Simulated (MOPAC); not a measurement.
# A workflow on C2H8Si2 (SMILES C=C[SiH2][SiH3]), part 2 of 4

MOPAC 23.2.5.

## 4. The charge distribution at PM6-DH+ (run 3)

Input file mol.mop:

```
PM6-DH+ BONDS 1SCF VECTORS ENPART AUX(PRECISION=6) THREADS=1


C 0.287974 1 2.294594 1 -0.240603 1
C 0.204371 1 1.221011 1 0.541116 1
Si -0.801038 1 -0.304666 1 0.178863 1
Si 0.371919 1 -2.058413 1 -0.323020 1
H -0.215864 1 2.401026 1 -1.195595 1
H 0.875201 1 3.171004 1 0.015544 1
H 0.753479 1 1.205101 1 1.496767 1
H -1.626125 1 -0.602844 1 1.397164 1
H -1.773225 1 -0.031527 1 -0.930649 1
H 1.210962 1 -1.907779 1 -1.562298 1
H 1.286990 1 -2.517507 1 0.779273 1
H -0.592536 1 -3.187197 1 -0.588201 1
```

On the command line:

```
$ mopac mol.mop
```

mol.out:

```text
MOPAC v23.2.5
PM6-DH+ CALCULATION RESULTS

 *  PM6-DH+    - CORRECT DISPERSION AND HYDROGEN BOND TERMS USING PM6-DH+
 *  1SCF       - DO 1 SCF AND THEN STOP
 *  THREADS=1  - MULTI-THREADING NOT USED
 *  AUX        - OUTPUT AUXILIARY INFORMATION
 *  ENPART     - ENERGY TO BE PARTITIONED INTO COMPONENTS
 *  VECTORS    - FINAL EIGENVECTORS TO BE PRINTED
 *  BONDS      - FINAL BOND-ORDER MATRIX TO BE PRINTED
PM6-DH+ BONDS 1SCF VECTORS ENPART AUX(PRECISION=6) THREADS=1

   ATOM   CHEMICAL          X               Y               Z
  NUMBER   SYMBOL      (ANGSTROMS)     (ANGSTROMS)     (ANGSTROMS)

     1       C          0.28797400  *   2.29459400  *  -0.24060300  *
     2       C          0.20437100  *   1.22101100  *   0.54111600  *
     3      Si         -0.80103800  *  -0.30466600  *   0.17886300  *
     4      Si          0.37191900  *  -2.05841300  *  -0.32302000  *
     5       H         -0.21586400  *   2.40102600  *  -1.19559500  *
     6       H          0.87520100  *   3.17100400  *   0.01554400  *
     7       H          0.75347900  *   1.20510100  *   1.49676700  *
     8       H         -1.62612500  *  -0.60284400  *   1.39716400  *
     9       H         -1.77322500  *  -0.03152700  *  -0.93064900  *
    10       H          1.21096200  *  -1.90777900  *  -1.56229800  *
    11       H          1.28699000  *  -2.51750700  *   0.77927300  *
    12       H         -0.59253600  *  -3.18719700  *  -0.58820100  *

          CARTESIAN COORDINATES

    NO.       ATOM           X           Y           Z

     1         C          0.2880      2.2946     -0.2406
     2         C          0.2044      1.2210      0.5411
     3        Si         -0.8010     -0.3047      0.1789
     4        Si          0.3719     -2.0584     -0.3230
     5         H         -0.2159      2.4010     -1.1956
     6         H          0.8752      3.1710      0.0155
     7         H          0.7535      1.2051      1.4968
     8         H         -1.6261     -0.6028      1.3972
     9         H         -1.7732     -0.0315     -0.9306
    10         H          1.2110     -1.9078     -1.5623
    11         H          1.2870     -2.5175      0.7793
    12         H         -0.5925     -3.1872     -0.5882

 "Third-Generation Hydrogen-Bonding Corrections for Semiempirical QM Methods and Force Fields"

           Empirical Formula: C2 H8 Si2  =    12 atoms

      MOLECULAR POINT GROUP   :   C1

      RHF CALCULATION, NO. OF DOUBLY OCCUPIED LEVELS = 12

          *********************************************
          *                                           *
          *                 WARNING                   *
          *                                           *
          *********************************************

          Dispersion parameters missing for Silicon

          *********************************************
          *                                           *
          *              END OF WARNING               *
          *                                           *
          *********************************************

 -------------------------------------------------------------------------------
 PM6-DH+ BONDS 1SCF VECTORS ENPART AUX(PRECISION=6) THREADS=1

     1SCF WAS SPECIFIED, SO BFGS WAS NOT USED
     SCF FIELD WAS ACHIEVED

                              PM6-DH+ CALCULATION

          FINAL HEAT OF FORMATION =         22.38509 KCAL/MOL =      93.65920 KJ/MOL

          COSMO AREA              =        145.94 SQUARE ANGSTROMS
          COSMO VOLUME            =        141.17 CUBIC ANGSTROMS

          IONIZATION POTENTIAL    =          8.840336 EV
          HOMO LUMO ENERGIES (EV) =         -8.840 -0.310
          NO. OF FILLED LEVELS    =         12
          MOLECULAR WEIGHT        =         88.2562         POINT GROUP:  C1

          MOLECULAR DIMENSIONS (Angstroms)

            Atom       Atom       Distance
            H    12    H     6     6.55328
            H    10    H     8     4.20647
            H     9    H    11     3.78541

          SCF CALCULATIONS        =          1

          WALL-CLOCK TIME         =      0.016 SECONDS
          COMPUTATION TIME        =      0.017 SECONDS

   ATOM   CHEMICAL          X               Y               Z
  NUMBER   SYMBOL      (ANGSTROMS)     (ANGSTROMS)     (ANGSTROMS)

     1       C          0.28797400  *   2.29459400  *  -0.24060300  *
     2       C          0.20437100  *   1.22101100  *   0.54111600  *
     3      Si         -0.80103800  *  -0.30466600  *   0.17886300  *
     4      Si          0.37191900  *  -2.05841300  *  -0.32302000  *
     5       H         -0.21586400  *   2.40102600  *  -1.19559500  *
     6       H          0.87520100  *   3.17100400  *   0.01554400  *
     7       H          0.75347900  *   1.20510100  *   1.49676700  *
     8       H         -1.62612500  *  -0.60284400  *   1.39716400  *
     9       H         -1.77322500  *  -0.03152700  *  -0.93064900  *
    10       H          1.21096200  *  -1.90777900  *  -1.56229800  *
    11       H          1.28699000  *  -2.51750700  *   0.77927300  *
    12       H         -0.59253600  *  -3.18719700  *  -0.58820100  *

                             CARTESIAN COORDINATES

   1    C        0.287974000     2.294594000    -0.240603000
   2    C        0.204371000     1.221011000     0.541116000
   3   Si       -0.801038000    -0.304666000     0.178863000
   4   Si        0.371919000    -2.058413000    -0.323020000
   5    H       -0.215864000     2.401026000    -1.195595000
   6    H        0.875201000     3.171004000     0.015544000
   7    H        0.753479000     1.205101000     1.496767000
   8    H       -1.626125000    -0.602844000     1.397164000
   9    H       -1.773225000    -0.031527000    -0.930649000
  10    H        1.210962000    -1.907779000    -1.562298000
  11    H        1.286990000    -2.517507000     0.779273000
  12    H       -0.592536000    -3.187197000    -0.588201000

           Empirical Formula: C2 H8 Si2  =    12 atoms

      MOLECULAR POINT GROUP   :   C1

                EIGENVECTORS

   Root No.       4         5         6         7         8         9        10        11

                 4 A       5 A       6 A       7 A       8 A       9 A      10 A      11 A

               -17.297   -15.401   -13.768   -12.080   -11.719   -11.109   -10.895   -10.631

  S   C    1    0.0332    0.0317    0.0325    0.0352    0.0008    0.0194   -0.0144    0.0340
  Px  C    1   -0.1578    0.3056    0.1990   -0.1262   -0.1905   -0.3134   -0.3800    0.0627
  Py  C    1    0.0179    0.5226   -0.1547   -0.0428   -0.0032    0.0975    0.1368   -0.3033
  Pz  C    1   -0.2549    0.0993    0.5153    0.0325   -0.0456    0.1479    0.1558   -0.2488
  S   C    2   -0.1167   -0.0917   -0.0924   -0.0169    0.0186   -0.0174   -0.0230   -0.1155
  Px  C    2   -0.2232    0.1666    0.0030   -0.0988   -0.0091   -0.2963   -0.2368    0.5644
  Py  C    2   -0.1723   -0.0957    0.4124    0.1165    0.1214    0.2085    0.2818    0.2679
  Pz  C    2   -0.1746    0.4084   -0.2904   -0.0073    0.2097    0.1684    0.3387    0.0996
  S  Si    3    0.4733    0.1839    0.1128   -0.0176   -0.0724   -0.0190   -0.0345   -0.0219
  Px Si    3   -0.1819   -0.0904   -0.2191   -0.0421   -0.1361   -0.1075   -0.2277   -0.2325
  Py Si    3    0.0811   -0.0934   -0.1208   -0.0998   -0.0323   -0.0225    0.1009   -0.2482
  Pz Si    3   -0.0206    0.1151   -0.0950    0.3868   -0.0289    0.3343   -0.2563    0.0096
  x2 Si    3    0.0217    0.0529    0.0190   -0.0335   -0.0229   -0.0331    0.0147    0.1279
  xz Si    3    0.0086    0.0016   -0.0191   -0.1494    0.0316   -0.1697    0.1868   -0.0463
  z2 Si    3    0.0389    0.0576    0.0481    0.0117    0.0253    0.0510    0.0538    0.1238
  yz Si    3   -0.0408    0.0077   -0.0582   -0.0420    0.0201   -0.0005    0.0114   -0.0893
  xy Si    3    0.0272   -0.0197   -0.0575    0.0231   -0.0006    0.0134   -0.0915   -0.0865
  S  Si    4   -0.3523   -0.0786   -0.0246    0.0053    0.0038    0.0120    0.0105   -0.0097
  Px Si    4   -0.1309   -0.0664   -0.1173   -0.0345   -0.4592    0.1378    0.1801    0.0793
  Py Si    4    0.1588    0.0609    0.0009   -0.1778   -0.2872    0.0767   -0.0573    0.0889
  Pz Si    4    0.0357    0.0535   -0.0244    0.4548   -0.1580   -0.3160    0.1486   -0.0117
  x2 Si    4   -0.0226   -0.0083   -0.0023    0.0022   -0.0443    0.0396    0.0435    0.0256
  xz Si    4   -0.0149   -0.0015   -0.0085    0.1730    0.0007   -0.1826    0.0977   -0.0331
  z2 Si    4   -0.0334   -0.0145   -0.0262   -0.0278   -0.1364    0.0823    0.0480    0.0433
  yz Si    4    0.0225    0.0155    0.0110   -0.0047    0.0797    0.0029   -0.0684   -0.0180
  xy Si    4   -0.0483   -0.0219   -0.0004   -0.0222    0.1835    0.0141   -0.0662   -0.0452
  S   H    5    0.2119   -0.1006   -0.4049    0.0289    0.1151    0.0256    0.0559    0.1801
  S   H    6   -0.0637    0.4431    0.0926   -0.0582   -0.1012   -0.0381   -0.0662   -0.2383
  S   H    7   -0.2136    0.2487   -0.2489   -0.0433    0.1454   -0.0078    0.1221    0.2363
  S   H    8    0.2402    0.1915    0.1192    0.3325   -0.0006    0.3359   -0.1822    0.2311
  S   H    9    0.2828    0.0730    0.1906   -0.2893    0.0658   -0.2333    0.3853    0.1317
  S   H   10   -0.1980   -0.0865   -0.0471   -0.4017   -0.1649    0.4067   -0.0388    0.0814
  S   H   11   -0.2077   -0.0479   -0.0835    0.3614   -0.3229   -0.1995    0.2908    0.0157
  S   H   12   -0.1716   -0.0419    0.0521    0.0746    0.5612   -0.1091   -0.1243   -0.1369

   Root No.      12        13        14        15        16        17        18        19

                12 A      13 A      14 A      15 A      16 A      17 A      18 A      19 A

                -8.840    -0.310    -0.075    -0.005     0.463     0.986     1.211     1.348

  S   C    1    0.0214   -0.0152    0.0151   -0.0213    0.0038   -0.0130    0.0415   -0.0136
  Px  C    1   -0.2002   -0.1539   -0.0116    0.2327   -0.3704   -0.0058    0.1749    0.1819
  Py  C    1    0.0283    0.0877   -0.0086   -0.0942    0.1809    0.0170   -0.1290   -0.0789
  Pz  C    1    0.0809    0.0949    0.0065   -0.1395    0.2146    0.0040   -0.0882   -0.1076
  S   C    2   -0.0760   -0.1197   -0.0116    0.0125    0.0837   -0.0581   -0.0049   -0.0071
  Px  C    2   -0.0195    0.1597    0.0068   -0.1514    0.2216    0.0316   -0.2088   -0.1925
  Py  C    2    0.2163    0.0768   -0.0003    0.0366   -0.2406    0.0594    0.0837    0.1131
  Pz  C    2    0.1183   -0.0311   -0.0261    0.0656   -0.1914    0.0083    0.0953    0.1239
  S  Si    3    0.0913    0.0593    0.0187   -0.2853   -0.2089   -0.0075    0.0120    0.0351
  Px Si    3    0.3439    0.3330    0.0517   -0.3272   -0.1258    0.3587    0.1395    0.0936
  Py Si    3   -0.3656    0.3689   -0.0955    0.4415   -0.1805    0.1476   -0.2560   -0.0533
  Pz Si    3   -0.1115    0.0447    0.3150    0.1656   -0.0873    0.0066    0.2374   -0.2593
  x2 Si    3   -0.0986    0.4051   -0.0445   -0.0337    0.2012   -0.1498    0.0024   -0.1623
  xz Si    3   -0.0425   -0.1093    0.4242   -0.0037    0.0283    0.0616    0.3629   -0.1527
  z2 Si    3   -0.0961    0.1487   -0.1923   -0.0671   -0.0641    0.5091    0.2454    0.2504
  yz Si    3    0.0856   -0.1708   -0.3438    0.0631   -0.1405   -0.2137    0.0819   -0.0421
  xy Si    3   -0.1894   -0.2772   -0.1274   -0.1847    0.4144    0.0056    0.1119    0.1535
  S  Si    4    0.1032    0.0164   -0.0189    0.3095    0.0438   -0.0493   -0.0961   -0.0840
  Px Si    4   -0.2604    0.2461    0.0489   -0.2519   -0.0970   -0.4251    0.1741    0.2122
  Py Si    4    0.4589    0.1312   -0.1166    0.4651    0.3272   -0.0682    0.2620    0.0843
  Pz Si    4    0.1279    0.0066    0.3637    0.1491    0.1111    0.0072   -0.2439    0.3592
  x2 Si    4   -0.0803   -0.3588    0.0436    0.0442    0.1656    0.0678    0.2079    0.0969
  xz Si    4   -0.0411    0.1010   -0.4106    0.0143    0.0596    0.0114    0.4061   -0.3202
  z2 Si    4   -0.0858   -0.1021    0.1605    0.0705    0.1068    0.4744   -0.0095   -0.3071
  yz Si    4    0.0704    0.1169    0.3154   -0.0263   -0.1157   -0.2435    0.2134   -0.3020
  xy Si    4   -0.1436    0.2753    0.1346    0.1285    0.3174   -0.0171    0.2650    0.3789
  S   H    5    0.0378   -0.0093    0.0007   -0.0126   -0.0010   -0.0073    0.0020   -0.0005
  S   H    6   -0.0613   -0.0323   -0.0020    0.0076    0.0267   -0.0138   -0.0065    0.0029
  S   H    7    0.0361   -0.0298   -0.0169   -0.0149    0.0044   -0.0158   -0.0515    0.0252
  S   H    8   -0.2151    0.0702   -0.1303    0.0243    0.0764    0.0525   -0.0556    0.0470
  S   H    9   -0.2023    0.0488    0.1295    0.0520    0.0430    0.0513    0.0783   -0.0460
  S   H   10   -0.1907   -0.0689    0.1347   -0.0468    0.0102    0.1035   -0.0737    0.0873
  S   H   11   -0.1925   -0.0536   -0.1381   -0.0619    0.0005    0.0976    0.0794   -0.0931
  S   H   12   -0.1868    0.1487    0.0132   -0.0445    0.0327   -0.0809    0.1250    0.1246

              NET ATOMIC CHARGES AND DIPOLE CONTRIBUTIONS

  ATOM NO.   TYPE          CHARGE      No. of ELECS.   s-Pop       p-Pop       d-Pop
    1          C          -0.180230        4.1802     1.11648     3.06375
    2          C          -0.463732        4.4637     1.13480     3.32894
    3         Si           0.193548        3.8065     1.21487     2.08602     0.50557
    4         Si           0.070663        3.9293     1.24134     2.26585     0.42215
    5          H           0.135376        0.8646     0.86462
    6          H           0.131604        0.8684     0.86840
    7          H           0.170804        0.8292     0.82920
    8          H           0.001178        0.9988     0.99882
    9          H          -0.003749        1.0037     1.00375
   10          H          -0.020726        1.0207     1.02073
   11          H          -0.021025        1.0210     1.02102
   12          H          -0.013711        1.0137     1.01371
 DIPOLE           X         Y         Z       TOTAL
 POINT-CHG.    -0.481    -0.482    -0.340     0.761
 HYBRID         0.703     1.215     0.244     1.425
 SUM            0.222     0.733    -0.096     0.772

          ATOMIC ORBITAL ELECTRON POPULATIONS

     Atom    s        px        py        pz      x^2-y^2     xz        z^2       yz        xy
    1  C   1.11648   0.99492   1.02268   1.04615
    2  C   1.13480   1.11000   1.12366   1.09527
    3 Si   1.21487   0.71596   0.62071   0.74935   0.06667   0.18413   0.07804   0.04735   0.12938
    4 Si   1.24134   0.75189   0.76142   0.75253   0.02661   0.15181   0.07971   0.03471   0.12929
    5  H   0.86462
    6  H   0.86840
    7  H   0.82920
    8  H   0.99882
    9  H   1.00375
   10  H   1.02073
   11  H   1.02102
   12  H   1.01371

          BONDING CONTRIBUTION OF EACH M.O.

  1.9611  1.7305  1.8291  1.8272  1.9707  2.0058  2.0778  2.0734  2.0724  2.0680
  1.9684  2.1387 -0.3897 -0.2368 -1.4468 -0.9611 -0.2348 -0.4718 -0.4517 -0.2054
 -0.4086 -1.1048 -0.2000 -0.5658 -1.7800 -1.3036 -1.4228 -1.4980 -1.5885 -1.6622
 -1.9043 -1.9485 -1.9851 -1.9528

            (VALENCIES)   BOND ORDERS

     1  C     (3.956)     2  C 1.948     5  H 0.970     6  H 0.969     3 Si 0.054

     2  C     (3.893)     1  C 1.948     3 Si 0.965     7  H 0.941     4 Si 0.017

     3 Si     (4.000)     4 Si 0.978     2  C 0.965     9  H 0.965     8  H 0.964     1  C 0.054    12  H 0.018
                          7  H 0.018    10  H 0.014    11  H 0.014     6  H 0.010

     4 Si     (3.940)     3 Si 0.978    10  H 0.970    11  H 0.970    12  H 0.965     2  C 0.017     8  H 0.015
                          9  H 0.015

     5  H     (0.982)     1  C 0.970

     6  H     (0.983)     1  C 0.969     3 Si 0.010

     7  H     (0.971)     2  C 0.941     3 Si 0.018

     8  H     (1.000)     3 Si 0.964     4 Si 0.015

     9  H     (1.000)     3 Si 0.965     4 Si 0.015

    10  H     (1.000)     4 Si 0.970     3 Si 0.014

    11  H     (1.000)     4 Si 0.970     3 Si 0.014

    12  H     (1.000)     4 Si 0.965     3 Si 0.018

            For more detail of energy partitioning, add keyword 'LARGE'

                    Total contribution from hydrogen bonds:         0.000 disp.:   -0.317 Tot:    -0.317 kcal/mol

***  SUMMARY OF ENERGY PARTITION  ***
 ---------------------------------------
     ONE-CENTER TERMS

 ELECTRON-NUCLEAR  (ONE-ELECTRON)         -633.5088 EV
 ELECTRON-ELECTRON (TWO-ELECTRON)          260.9009 EV

 TOTAL OF ONE-CENTER TERMS                -372.6078 EV
 ---------------------------------------
     TWO-CENTER TERMS

 RESONANCE ENERGY                         -115.0985 EV
 EXCHANGE ENERGY                           -53.2345 EV

 EXCHANGE + RESONANCE ENERGY:             -168.3330 EV

 ELECTRON-ELECTRON REPULSION              1162.6742 EV
 ELECTRON-NUCLEAR ATTRACTION             -2350.9638 EV
 NUCLEAR-NUCLEAR REPULSION                1230.6833 EV

 TOTAL ELECTROSTATIC INTERACTION            42.3936 EV

 GRAND TOTAL OF TWO-CENTER TERMS          -125.9394 EV
 ---------------------------------------
 ETOT (EONE + ETWO)                       -498.5472 EV

 *                    *
 * JOB ENDED NORMALLY *
 *                    *

 TOTAL JOB TIME:             0.02 SECONDS

 == MOPAC DONE ==
```

Run time: 0.04 s. Hardware: 1 thread of Arm Neoverse N1, shared host.

Atomic charges (e):

```
atom  program's own
  C1         -0.180
  C2         -0.464
 Si3         +0.194
 Si4         +0.071
  H5         +0.135
  H6         +0.132
  H7         +0.171
  H8         +0.001
  H9         -0.004
 H10         -0.021
 H11         -0.021
 H12         -0.014
```

[end of part 2 of 4]
